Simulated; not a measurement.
# TlSe3: one candidate structure

Where does TlSe3 go from the start given, BiF3 (D0_3) type (Fm-3m, No. 225)?

Program: an electronic-structure code. Level of theory: DFT PBE, scalar-relativistic, plane waves, PAW. These are calculated values, not measurements.

**1. The system as given**

It takes space group Fm-3m (No. 225, cubic). Conventional cell: a = 7.890 Å, b = 7.890 Å, c = 7.890 Å, α = 90.00°, β = 90.00°, γ = 90.00°. Tl (site symmetry m-3m) has 8 Se at 3.42 Å as nearest neighbours. Around Se (site symmetry m-3m) lie 8 Se at 3.42 Å. Se (site symmetry -43m) has 4 Tl at 3.42 Å and 4 Se at 3.42 Å as nearest neighbours.

Coordinates:

```cif
data_structure
_symmetry_space_group_name_H-M 'Fm-3m'
_symmetry_Int_Tables_number 225
_cell_length_a 7.8895
_cell_length_b 7.8895
_cell_length_c 7.8895
_cell_angle_alpha 90.000
_cell_angle_beta 90.000
_cell_angle_gamma 90.000
_cell_volume 491.08
loop_
_atom_site_label
_atom_site_type_symbol
_atom_site_symmetry_multiplicity
_atom_site_Wyckoff_symbol
_atom_site_fract_x
_atom_site_fract_y
_atom_site_fract_z
_atom_site_occupancy
Tl1 Tl 4 a 0.00000 0.00000 0.00000 1
Se1 Se 4 b 0.50000 0.00000 0.00000 1
Se2 Se 8 c 0.25000 0.75000 0.75000 1
```

**2. A first look at the start**

Input file input.yaml:

```yaml
crystal:
  lattice:
    - [0.0, 3.9447665796, 3.9447665796]
    - [3.9447665796, 0.0, 3.9447665796]
    - [3.9447665796, 3.9447665796, 0.0]
  atoms:
    - { symbol: Tl, position: [0.0, 0.0, 0.0] }
    - { symbol: Se, position: [0.5, 0.5, 0.5] }
    - { symbol: Se, position: [0.25, 0.25, 0.25] }
    - { symbol: Se, position: [0.75, 0.75, 0.75] }
basis:
  ecutwfc: 420
kpoints:
  mp_grid: { grid: [4, 4, 4] }
hamiltonian:
  xc: pbe
scf:
  occupations: { method: gaussian, width: 0.1 }
  lower_state_search: "off"
output:
  forces: true
  stress: true
  eigenvalues: true
```

The run is started by

```sh
$ dft run input.yaml --threads 1 --pin off --max-ram 2560MiB --backend cpu --events-out ev --progress --plain --runs-dir out
```

The program printed, shortened:

```text
[...]
SCF converged after 7 iterations
Free energy (F): -27849.121528 eV
[...]
E sigma→0 (E₀):  -27849.106200 eV
Entropy (-TS):   -0.030656 eV (-7.664 meV/atom)
Fermi energy:    5.920618 eV
[...]
--- Forces (eV/Å), atoms counted from 1 ---
  atom   1  Tl    -0.00000000     0.00000000    -0.00000000
  atom   2  Se     0.00000000    -0.00000000    -0.00000000
  atom   3  Se    -0.00000000     0.00000000    -0.00000000
  atom   4  Se    -0.00000000     0.00000000     0.00000000
[...]
--- Stress (GPa, compression-positive) ---
       -6.794281       0.000000       0.000000
        0.000000      -6.794281       0.000000
       -0.000000      -0.000000      -6.794281
  P = ⅓ Tr σ = -6.7943 GPa (-67.943 kbar)
--- Band table (eV; the first three rows and the last of 8) ---
[...]
```

Wall time 2.9 s (1 thread of Intel Xeon Platinum 8488C (Sapphire Rapids), shared host); peak memory 0.4 GiB.

Read-out: pressure -6.8 GPa, largest force 0.00 eV/Å, gap on this mesh none (metal). Stress or forces are large, so a loose relaxation on a coarse mesh comes first.

**3. Coarse relaxation**

input.yaml, as its differences from that of step 2:

```diff
@@ -23 +23,6 @@
   eigenvalues: true
+relax:
+  adjacent_minimum: "off"
+  f_tol: 0.04
+  max_steps: 70
+  cell: { stress_tol: 0.4 }
```

The run is started by

```sh
$ dft run input.yaml --threads 1 --pin off --max-ram 2560MiB --backend cpu --events-out ev --progress --plain --runs-dir out
```

The program printed:

```text
Warning: RAYON_NUM_THREADS=1 ignored (pool sized by the plan → 1); use --threads N
Engine: dft, x86_64-unknown-linux-gnu
Pseudopotentials: kind: paw
Pseudopotential: Tl, paw, valence charge 13, recommended cutoff 420 eV (normal), Tl.paw
Pseudopotential: Se, paw, valence charge 16, recommended cutoff 420 eV (normal), Se.paw
Functional definition: PBE
  parameter kappa = 0.804
  parameter beta = 0.06672455060314922
  exchange = pbe_x(kappa = kappa, mu = beta*pi^2/3)
  correlation = pbe_c(beta = beta)
Crystal: 4 atoms, lattice volume = 122.770 Å³
Basis set: ecut = 420 eV, 2421 PW (Γ), exchange–correlation on 80×80×80 points (8 copies of the dense FFT grid, shifted against one another)
Bands: 37, of which v1, the nominal top of the filled ones, is band 31 counted from 1 (30 counted from 0)
Symmetry: 48 space group operations
Space group: Fm-3m (ITA 225), of the structure as read, at distance tolerance 5.0e-5 Å
k-points: 8 of 64
Non-local potential: Tl, projectors of the file, l = 0: 2, l = 1: 2, l = 2: 2, l = 3: 1
Non-local potential: Se, projectors of the file, l = 0: 2, l = 1: 2, l = 2: 3, l = 3: 1
PAW form: soft (Blöchl's): semilocal exchange-correlation on the pseudo side does not see the compensation charge
PAW one-centre angular grid: Tl, 590 points (default); XC on 64 Gauss nodes
PAW one-centre angular grid: Se, 590 points (default); XC on 64 Gauss nodes
Initial density: superposition of atomic densities (neutral atoms: chi_scale 0, normalization atom), corrected by the library's trained network
Initial wavefunctions: pseudopotential atomic-orbital guess
Functional: x = pbe(κ = 0.804, μ = 0.2195149727645171), c = pbe(β = 0.06672455060314922)
SCF iter   1: F=—  HF=-27849.123612 eV  |F-HF|=—  |Δ(HF+E_count)|=         —  Δρ=1.16e-3  dr2=4.48e-3  ethr=1.77e-3  ⟨swp⟩=6.9  Hψ=1082  notcnv=0
preconditioner: auto → Kerker (q_TF=auto, 2.428 Å⁻¹)  [metal: Δε(μ)=0.032 eV  Ē_g=10.110 eV  σ=0.100 eV  W_gap=0.18  n_scr=26 (ndim 8)  ℏωp=18.7 eV  f_vac=0.000  D(μ)=6.11/eV (n_scr^D=58)]
SCF iter   2: F=—  HF=-27849.122142 eV  |F-HF|=—  |Δ(HF+E_count)|=   1.47e-3  Δρ=8.54e-4  dr2=2.84e-3  ethr=7.35e-6  ⟨swp⟩=2.0  Hψ=406  notcnv=0
SCF iter   3: F=—  HF=-27849.121697 eV  |F-HF|=—  |Δ(HF+E_count)|=   4.45e-4  Δρ=2.85e-4  dr2=2.67e-4  ethr=4.66e-6  ⟨swp⟩=2.5  Hψ=450  notcnv=0
SCF iter   4: F=—  HF=-27849.121514 eV  |F-HF|=—  |Δ(HF+E_count)|=   1.84e-4  Δρ=2.16e-4  dr2=5.82e-5  ethr=4.38e-7  ⟨swp⟩=2.0  Hψ=539  notcnv=0
SCF iter   5: F=—  HF=-27849.121530 eV  |F-HF|=—  |Δ(HF+E_count)|=   1.60e-5  Δρ=6.65e-5  dr2=1.34e-5  ethr=9.54e-8  ⟨swp⟩=2.0  Hψ=540  notcnv=0
SCF iter   6: F=—  HF=-27849.121528 eV  |F-HF|=—  |Δ(HF+E_count)|=   1.64e-6  Δρ=1.74e-5  dr2=4.85e-7  ethr=2.19e-8  ⟨swp⟩=3.0  Hψ=558  notcnv=0
SCF iter   7: F=-27849.121528 eV  HF=-27849.121528 eV  |F-HF|=1.76e-8  |Δ(HF+E_count)|=   2.95e-7  Δρ=4.14e-6  dr2=2.03e-8  ethr=1.64e-10  ⟨swp⟩=7.0  Hψ=1263  notcnv=0
SCF 1 converged in 7 iterations: F = -27849.121528 eV  dr2 = 2.03e-8
relax step   1: F+E_penalty+E_count = -27849.12152825 eV  Δ(F+E_penalty+E_count) = +0.000e0 eV  max|allowed force component| = 4.048e-18 eV/Å  Δτ_max = 0.0000 Å  P = -6.794 GPa  Ω = 122.770 Å³  (7 SCF iters, dr2 threshold 1.00e-7 eV, accepted)
Crystal: 4 atoms, lattice volume = 105.676 Å³
Basis set: ecut = 420 eV, 2085 PW (Γ), exchange–correlation on 80×80×80 points (8 copies of the dense FFT grid, shifted against one another)
Initial density: handed on by an earlier stage of this run
Initial wavefunctions: those handed on with the density
iter 1 solved again at ethr=1.47e-4 eV; its pass at ethr=3.10e-3 eV (dr2=8.95e-2 eV) is discarded
SCF iter   1: F=—  HF=-27849.796407 eV  |F-HF|=—  |Δ(HF+E_count)|=         —  Δρ=5.06e-3  dr2=8.90e-2  ethr=1.47e-4  ⟨swp⟩=1.0  Hψ=1385  notcnv=0
preconditioner: auto → Kerker (q_TF=auto, 2.490 Å⁻¹)  [metal: Δε(μ)=0.121 eV  Ē_g=10.637 eV  σ=0.100 eV  W_gap=0.49  n_scr=26 (ndim 8)  ℏωp=20.1 eV  f_vac=0.000  D(μ)=2.16/eV (n_scr^D=14)]
SCF iter   2: F=—  HF=-27849.784473 eV  |F-HF|=—  |Δ(HF+E_count)|=   1.19e-2  Δρ=3.25e-3  dr2=4.07e-2  ethr=1.46e-4  ⟨swp⟩=1.0  Hψ=296  notcnv=0
preconditioner: auto → Resta (q_TF=auto, 2.490 Å⁻¹)  ε∞=4.6  [insulator: Δε(μ)=0.125 eV  Ē_g=10.620 eV  σ=0.100 eV  W_gap=0.51  n_scr=26 (ndim 8)  ℏωp=20.1 eV  f_vac=0.000  D(μ)=2.11/eV (n_scr^D=14)  ε∞_Penn≈4.6]
SCF iter   3: F=—  HF=-27849.773339 eV  |F-HF|=—  |Δ(HF+E_count)|=   1.11e-2  Δρ=6.42e-4  dr2=7.13e-4  ethr=6.67e-5  ⟨swp⟩=2.0  Hψ=407  notcnv=0
SCF iter   4: F=—  HF=-27849.773164 eV  |F-HF|=—  |Δ(HF+E_count)|=   1.75e-4  Δρ=2.79e-4  dr2=1.00e-4  ethr=1.17e-6  ⟨swp⟩=2.1  Hψ=566  notcnv=0
SCF iter   5: F=—  HF=-27849.773127 eV  |F-HF|=—  |Δ(HF+E_count)|=   3.72e-5  Δρ=5.95e-5  dr2=4.26e-6  ethr=1.64e-7  ⟨swp⟩=2.0  Hψ=540  notcnv=0
SCF iter   6: F=-27849.773128 eV  HF=-27849.773128 eV  |F-HF|=5.53e-8  |Δ(HF+E_count)|=   1.03e-6  Δρ=1.31e-5  dr2=1.93e-7  ethr=6.56e-10  ⟨swp⟩=6.2  Hψ=1261  notcnv=0
SCF 2 converged in 6 iterations: F = -27849.773128 eV  dr2 = 1.93e-7
relax step   2: F+E_penalty+E_count = -27849.77312793 eV  Δ(F+E_penalty+E_count) = -6.516e-1 eV  max|allowed force component| = 7.373e-18 eV/Å  Δτ_max = 0.0000 Å  P = -4.879 GPa  Ω = 105.676 Å³  energy of the carried Pulay correction = +1.891e-3 eV  (6 SCF iters, dr2 threshold 4.00e-7 eV, accepted)
Crystal: 4 atoms, lattice volume = 90.248 Å³
Basis set: ecut = 420 eV, 1807 PW (Γ), exchange–correlation on 80×80×80 points (8 copies of the dense FFT grid, shifted against one another)
iter 1 solved again at ethr=9.06e-5 eV; its pass at ethr=3.10e-3 eV (dr2=5.53e-2 eV) is discarded
SCF iter   1: F=—  HF=-27850.010927 eV  |F-HF|=—  |Δ(HF+E_count)|=         —  Δρ=4.63e-3  dr2=5.48e-2  ethr=9.06e-5  ⟨swp⟩=1.0  Hψ=1384  notcnv=0
preconditioner: auto → Resta (q_TF=auto, 2.556 Å⁻¹)  ε∞=4.7  [insulator: Δε(μ)=0.227 eV  Ē_g=11.249 eV  σ=0.100 eV  W_gap=0.66  n_scr=26 (ndim 8)  ℏωp=21.8 eV  f_vac=0.000  D(μ)=1.26/eV (n_scr^D=8)  ε∞_Penn≈4.7]
SCF iter   2: F=—  HF=-27850.002355 eV  |F-HF|=—  |Δ(HF+E_count)|=   8.57e-3  Δρ=2.58e-3  dr2=1.80e-2  ethr=8.99e-5  ⟨swp⟩=1.1  Hψ=297  notcnv=0
SCF iter   3: F=—  HF=-27849.998103 eV  |F-HF|=—  |Δ(HF+E_count)|=   4.25e-3  Δρ=3.83e-4  dr2=2.14e-4  ethr=2.94e-5  ⟨swp⟩=2.0  Hψ=378  notcnv=0
SCF iter   4: F=—  HF=-27849.998110 eV  |F-HF|=—  |Δ(HF+E_count)|=   6.60e-6  Δρ=1.31e-4  dr2=1.64e-5  ethr=3.51e-7  ⟨swp⟩=2.0  Hψ=541  notcnv=0
SCF iter   5: F=—  HF=-27849.998100 eV  |F-HF|=—  |Δ(HF+E_count)|=   1.03e-5  Δρ=4.13e-5  dr2=1.52e-6  ethr=2.69e-8  ⟨swp⟩=2.0  Hψ=535  notcnv=0
SCF iter   6: F=-27849.998100 eV  HF=-27849.998100 eV  |F-HF|=1.83e-8  |Δ(HF+E_count)|=   1.91e-7  Δρ=9.73e-6  dr2=5.61e-8  ethr=6.56e-10  ⟨swp⟩=5.8  Hψ=1195  notcnv=0
SCF 3 converged in 6 iterations: F = -27849.998100 eV  dr2 = 5.61e-8
relax step   3: F+E_penalty+E_count = -27849.99809983 eV  Δ(F+E_penalty+E_count) = -2.250e-1 eV  max|allowed force component| = 1.128e-17 eV/Å  Δτ_max = 0.0000 Å  P = +1.306 GPa  Ω = 90.248 Å³  energy of the carried Pulay correction = +4.096e-3 eV  (6 SCF iters, dr2 threshold 4.00e-7 eV, accepted)
Crystal: 4 atoms, lattice volume = 93.118 Å³
Basis set: ecut = 420 eV, 1837 PW (Γ), exchange–correlation on 80×80×80 points (8 copies of the dense FFT grid, shifted against one another)
iter 1 solved again at ethr=3.54e-6 eV; its pass at ethr=3.10e-3 eV (dr2=2.16e-3 eV) is discarded
SCF iter   1: F=—  HF=-27850.005951 eV  |F-HF|=—  |Δ(HF+E_count)|=         —  Δρ=9.53e-4  dr2=2.14e-3  ethr=3.54e-6  ⟨swp⟩=1.0  Hψ=1346  notcnv=0
preconditioner: auto → Resta (q_TF=auto, 2.543 Å⁻¹)  ε∞=4.8  [insulator: Δε(μ)=0.223 eV  Ē_g=11.057 eV  σ=0.100 eV  W_gap=0.68  n_scr=26 (ndim 8)  ℏωp=21.4 eV  f_vac=0.000  D(μ)=1.33/eV (n_scr^D=8)  ε∞_Penn≈4.8]
SCF iter   2: F=—  HF=-27850.005678 eV  |F-HF|=—  |Δ(HF+E_count)|=   2.74e-4  Δρ=5.33e-4  dr2=6.99e-4  ethr=3.51e-6  ⟨swp⟩=1.0  Hψ=296  notcnv=0
SCF iter   3: F=—  HF=-27850.005550 eV  |F-HF|=—  |Δ(HF+E_count)|=   1.27e-4  Δρ=7.48e-5  dr2=7.73e-6  ethr=1.15e-6  ⟨swp⟩=2.0  Hψ=321  notcnv=0
SCF iter   4: F=—  HF=-27850.005542 eV  |F-HF|=—  |Δ(HF+E_count)|=   8.17e-6  Δρ=2.41e-5  dr2=5.78e-7  ethr=1.27e-8  ⟨swp⟩=2.0  Hψ=543  notcnv=0
iter 5 did not close the SCF: its close was put off for the readings that it lacked (scf_convergence_deferred on its scf_iter line)
SCF iter   5: F=-27850.005542 eV  HF=-27850.005542 eV  |F-HF|=2.86e-9  |Δ(HF+E_count)|=   1.94e-7  Δρ=6.52e-6  dr2=3.84e-8  ethr=9.47e-10  ⟨swp⟩=2.0  Hψ=537  notcnv=0
SCF iter   6: F=-27850.005542 eV  HF=-27850.005542 eV  |F-HF|=7.39e-10  |Δ(HF+E_count)|=   8.25e-9  Δρ=1.88e-6  dr2=2.48e-9  ethr=6.29e-11  ⟨swp⟩=1.1  Hψ=872  notcnv=0
SCF 4 converged in 6 iterations: F = -27850.005542 eV  dr2 = 2.48e-9
relax step   4: F+E_penalty+E_count = -27850.00554185 eV  Δ(F+E_penalty+E_count) = -7.442e-3 eV  max|allowed force component| = 7.083e-18 eV/Å  Δτ_max = 0.0000 Å  P = -0.370 GPa  Ω = 93.118 Å³  energy of the carried Pulay correction = +3.640e-3 eV  (6 SCF iters, dr2 threshold 4.00e-7 eV, accepted)
Basis set: ecut = 420 eV, 1837 PW (Γ), exchange–correlation on 72×72×72 points (8 copies of the dense FFT grid, shifted against one another)
Initial wavefunctions: pseudopotential atomic-orbital guess (no wavefunctions were taken with the density)
iter 1 solved again at ethr=1.38e-8 eV; its pass at ethr=3.10e-3 eV (dr2=8.44e-6 eV) is discarded
SCF iter   1: F=—  HF=-27850.003123 eV  |F-HF|=—  |Δ(HF+E_count)|=         —  Δρ=2.06e-4  dr2=5.76e-6  ethr=1.38e-8  ⟨swp⟩=3.0  Hψ=1940  notcnv=0
preconditioner: auto → Resta (q_TF=auto, 2.543 Å⁻¹)  ε∞=4.7  [insulator: Δε(μ)=0.229 eV  Ē_g=11.065 eV  σ=0.100 eV  W_gap=0.70  n_scr=26 (ndim 8)  ℏωp=21.4 eV  f_vac=0.000  D(μ)=1.33/eV (n_scr^D=8)  ε∞_Penn≈4.7]
SCF iter   2: F=—  HF=-27850.003132 eV  |F-HF|=—  |Δ(HF+E_count)|=   8.84e-6  Δρ=1.09e-4  dr2=1.62e-6  ethr=9.44e-9  ⟨swp⟩=2.0  Hψ=525  notcnv=0
SCF iter   3: F=—  HF=-27850.003136 eV  |F-HF|=—  |Δ(HF+E_count)|=   3.81e-6  Δρ=3.05e-5  dr2=1.55e-7  ethr=2.65e-9  ⟨swp⟩=2.0  Hψ=394  notcnv=0
iter 4 did not close the SCF: its close was put off for the readings that it lacked (scf_convergence_deferred on its scf_iter line)
SCF iter   4: F=-27850.003136 eV  HF=-27850.003136 eV  |F-HF|=1.74e-9  |Δ(HF+E_count)|=   3.00e-7  Δρ=2.25e-6  dr2=2.23e-9  ethr=2.54e-10  ⟨swp⟩=2.0  Hψ=422  notcnv=0
iter 5 did not close the SCF: its close was put off for the readings that it lacked (scf_convergence_deferred on its scf_iter line)
SCF iter   5: F=-27850.003136 eV  HF=-27850.003136 eV  |F-HF|=2.18e-11  |Δ(HF+E_count)|=   1.01e-9  Δρ=5.47e-7  dr2=1.33e-10  ethr=3.66e-12  ⟨swp⟩=2.0  Hψ=540  notcnv=0
SCF iter   6: F=-27850.003136 eV  HF=-27850.003136 eV  |F-HF|=1.46e-11  |Δ(HF+E_count)|=  1.46e-11  Δρ=7.48e-8  dr2=5.64e-12  ethr=1.00e-12  ⟨swp⟩=1.5  Hψ=884  notcnv=0
SCF 5 converged in 6 iterations: F = -27850.003136 eV  dr2 = 5.64e-12
relax step   5: F+E_penalty+E_count = -27850.00313593 eV  Δ(F+E_penalty+E_count) = +2.406e-3 eV  max|allowed force component| = 4.481e-18 eV/Å  Δτ_max = 0.0000 Å  P = -0.389 GPa  Ω = 93.118 Å³  stress off target by 3.89e-1 GPa  SCF on the basis re-selected at this cell (its energy is not comparable with the rows above)  (6 SCF iters)
basis re-selected at this cell: Δ(F+E_penalty+E_count) = +2.406e-3 eV, ΔP = -0.019 GPa vs the last step (what re-selecting the basis moved, of the pressure what is left beyond the Pulay correction that the steps carried, after the strain that the cell walked since its last selection, with what the two solves' SCF thresholds leave and, on support functions, any second-order correction that the steps lacked; it is no measure of the basis error at this ecutwfc). The dense FFT grid was sized anew with the basis: this SCF ran on 36×36×36 points, the steps before it on 40×40×40, so part of this shift can come from that change (see relax.cell in the input reference). This SCF's stress stands 3.89e-1 GPa from its target on what of the cell is left free (relax.cell.stress_tol is 4.00e-1 GPa) and its largest allowed force component is 4.48e-18 eV/Å (relax.f_tol is 4.00e-2 eV/Å): within both
SCF converged after 6 iterations
Free energy (F): -27850.003136 eV
Harris-Foulkes:  -27850.003136 eV  (|F-HF|=1.46e-11)
Internal energy: -27849.996490 eV  (E = F + TS)
E sigma→0 (E₀):  -27849.999813 eV
Entropy (-TS):   -0.006646 eV (-1.661 meV/atom)
Fermi energy:    9.912149 eV
--- Per-component energies (eV) ---
  E_band       = -1063.059702
  E_kinetic    = 683.663309
  E_local      = -7426.445982  (includes V_loc(G=0)·N_el)
  E_nonlocal   = -1465.603545
  E_hartree    = 3600.279506
  E_xc         = -539.848710
  E_vxc        = -432.164276  (∫ρ·V_xc dr)
  E_paw        = -15901.798676  (= ΣΔE_a)
  E_vpaw       = 376.933444  (= ΣTr[D̂ρ^β])
  E_aug_tail   = -0.001700  (compensation charges beyond the density's cutoff)
  E_ewald      = -6800.240692
  E_smearing   = -0.006646  (= −TS)
  E_closure    = 0.000000  (closes the sum)
  Σ components = -27850.003136   (vs F -27850.003136, Δ=0.00e0)
--- Forces (eV/Å), atoms counted from 1 ---
  atom   1  Tl     0.00000000    -0.00000000     0.00000000
  atom   2  Se     0.00000000    -0.00000000    -0.00000000
  atom   3  Se     0.00000000    -0.00000000     0.00000000
  atom   4  Se     0.00000000     0.00000000    -0.00000000
  max |Σ_I F_I| component: 2.89e-18 eV/Å
--- Stress (GPa, compression-positive) ---
       -0.388597      -0.000000      -0.000000
       -0.000000      -0.388597      -0.000000
       -0.000000      -0.000000      -0.388597
  P = ⅓ Tr σ = -0.3886 GPa (-3.886 kbar)
--- Band table (eV; the first three rows and the last of 8) ---
  k-point 0: bands = ["-38.5311", "-38.5311", "-38.5285", "-38.5285", "-38.5285", "-37.9175", "-37.9175", "-37.9163", "-37.9163", "-37.9163", "-37.9158", "-37.9158", "-37.9158", "-37.9158", "-37.9158", "-4.7378", "-1.8756", "-1.3031", "-0.9411", "-0.9411", "-0.9411", "-0.8362", "-0.8362", "6.3148", "6.8526", "6.8526", "6.8526", "7.2080", "7.2080", "7.2080", "9.0600", "9.0600", "9.0600", "15.2039", "15.2039", "15.5508", "15.5508"]
  k-point 1: bands = ["-38.5311", "-38.5311", "-38.5285", "-38.5285", "-38.5285", "-37.9173", "-37.9173", "-37.9162", "-37.9162", "-37.9162", "-37.9160", "-37.9160", "-37.9159", "-37.9159", "-37.9159", "-4.3736", "-2.3196", "-1.6244", "-0.9259", "-0.9259", "-0.8408", "-0.8408", "-0.6763", "4.7698", "6.3293", "6.3293", "6.6018", "7.3677", "7.3677", "9.1326", "9.5874", "9.5874", "10.6913", "14.4009", "14.7573", "14.7573", "16.9524"]
  k-point 2: bands = ["-38.5311", "-38.5311", "-38.5285", "-38.5285", "-38.5285", "-37.9167", "-37.9167", "-37.9167", "-37.9167", "-37.9161", "-37.9161", "-37.9161", "-37.9161", "-37.9160", "-37.9160", "-3.6865", "-3.0369", "-1.8388", "-0.9180", "-0.9180", "-0.8377", "-0.8377", "-0.6165", "3.9194", "6.1513", "6.1513", "7.0700", "7.0700", "8.0760", "8.7013", "10.5365", "10.5365", "11.1899", "13.9835", "13.9835", "15.9187", "19.1050"]
  k-point 7: bands = ["-38.5311", "-38.5311", "-38.5285", "-38.5285", "-38.5285", "-37.9172", "-37.9172", "-37.9162", "-37.9162", "-37.9162", "-37.9162", "-37.9160", "-37.9160", "-37.9159", "-37.9159", "-3.0728", "-2.8444", "-2.8444", "-0.8718", "-0.8401", "-0.7661", "-0.6901", "-0.6901", "2.8877", "6.0779", "6.0779", "6.5595", "7.4020", "9.5493", "9.8160", "10.2866", "10.2866", "11.5779", "14.9309", "14.9309", "15.0294", "18.5209"]
--- Relaxed structure (4 steps of the walk, 4 accepted, 1 SCFs on fresh bases) ---
  F+E_penalty+E_count = -27850.00313593 eV   max|allowed force component| = 4.481e-18 eV/Å   (the final SCF, on the basis selected at the relaxed cell)
  cell:  # Å, volume = 93.1175 Å³
    - [-7.416950915383642e-33, 3.597497581740952, 3.597497581740952]
    - [3.597497581740952, -1.0572896968258348e-33, 3.597497581740952]
    - [3.597497581740952, 3.597497581740952, 1.0031513689763192e-33]
  atoms:
    - { symbol: Tl, position: [1.5027600450241125e-34, -3.4189441134599467e-34, -1.6838872765489912e-34] }
    - { symbol: Se, position: [0.5, 0.5, 0.5] }
    - { symbol: Se, position: [0.25, 0.25, 0.25] }
    - { symbol: Se, position: [0.7500000000000001, 0.7500000000000001, 0.7500000000000001] }
```

Wall time 10 s (1 thread of Intel Xeon Platinum 8488C (Sapphire Rapids), shared host); peak memory 0.43 GiB.

Relaxation path:

| step | energy from step 1 (eV/cell) | largest force component (eV/Å) | pressure (GPa) | volume (Å³) |
| --- | --- | --- | --- | --- |
| 1 | 0.0000 | 0.0000 | -6.79 | 122.77 |
| 2 | -0.6516 | 0.0000 | -4.88 | 105.68 |
| 3 | -0.8766 | 0.0000 | 1.31 | 90.25 |
| 4 | -0.8840 | 0.0000 | -0.37 | 93.12 |
| 5 | -0.8816 | 0.0000 | -0.39 | 93.12 |

Step 1 is the start. Step 5 repeats the geometry before it on a plane-wave basis chosen anew for that cell, so its energy need not be comparable with the rows above.

Lengths and angles in the start's conventional setting:

|  | before | after | change |
| --- | --- | --- | --- |
| a (Å) | 7.890 | 7.195 | -8.8 % |
| b (Å) | 7.890 | 7.195 | -8.8 % |
| c (Å) | 7.890 | 7.195 | -8.8 % |
| volume (Å³/atom) | 30.69 | 23.28 | -24.2 % |
| shortest distance (Å) | 3.416 | 3.116 | -8.8 % |
| space group (0.01 Å) | Fm-3m | Fm-3m | same |

The run keeps the 48 symmetry operations of the start, so it could not have lowered the symmetry.

[end of part 1 of 2]
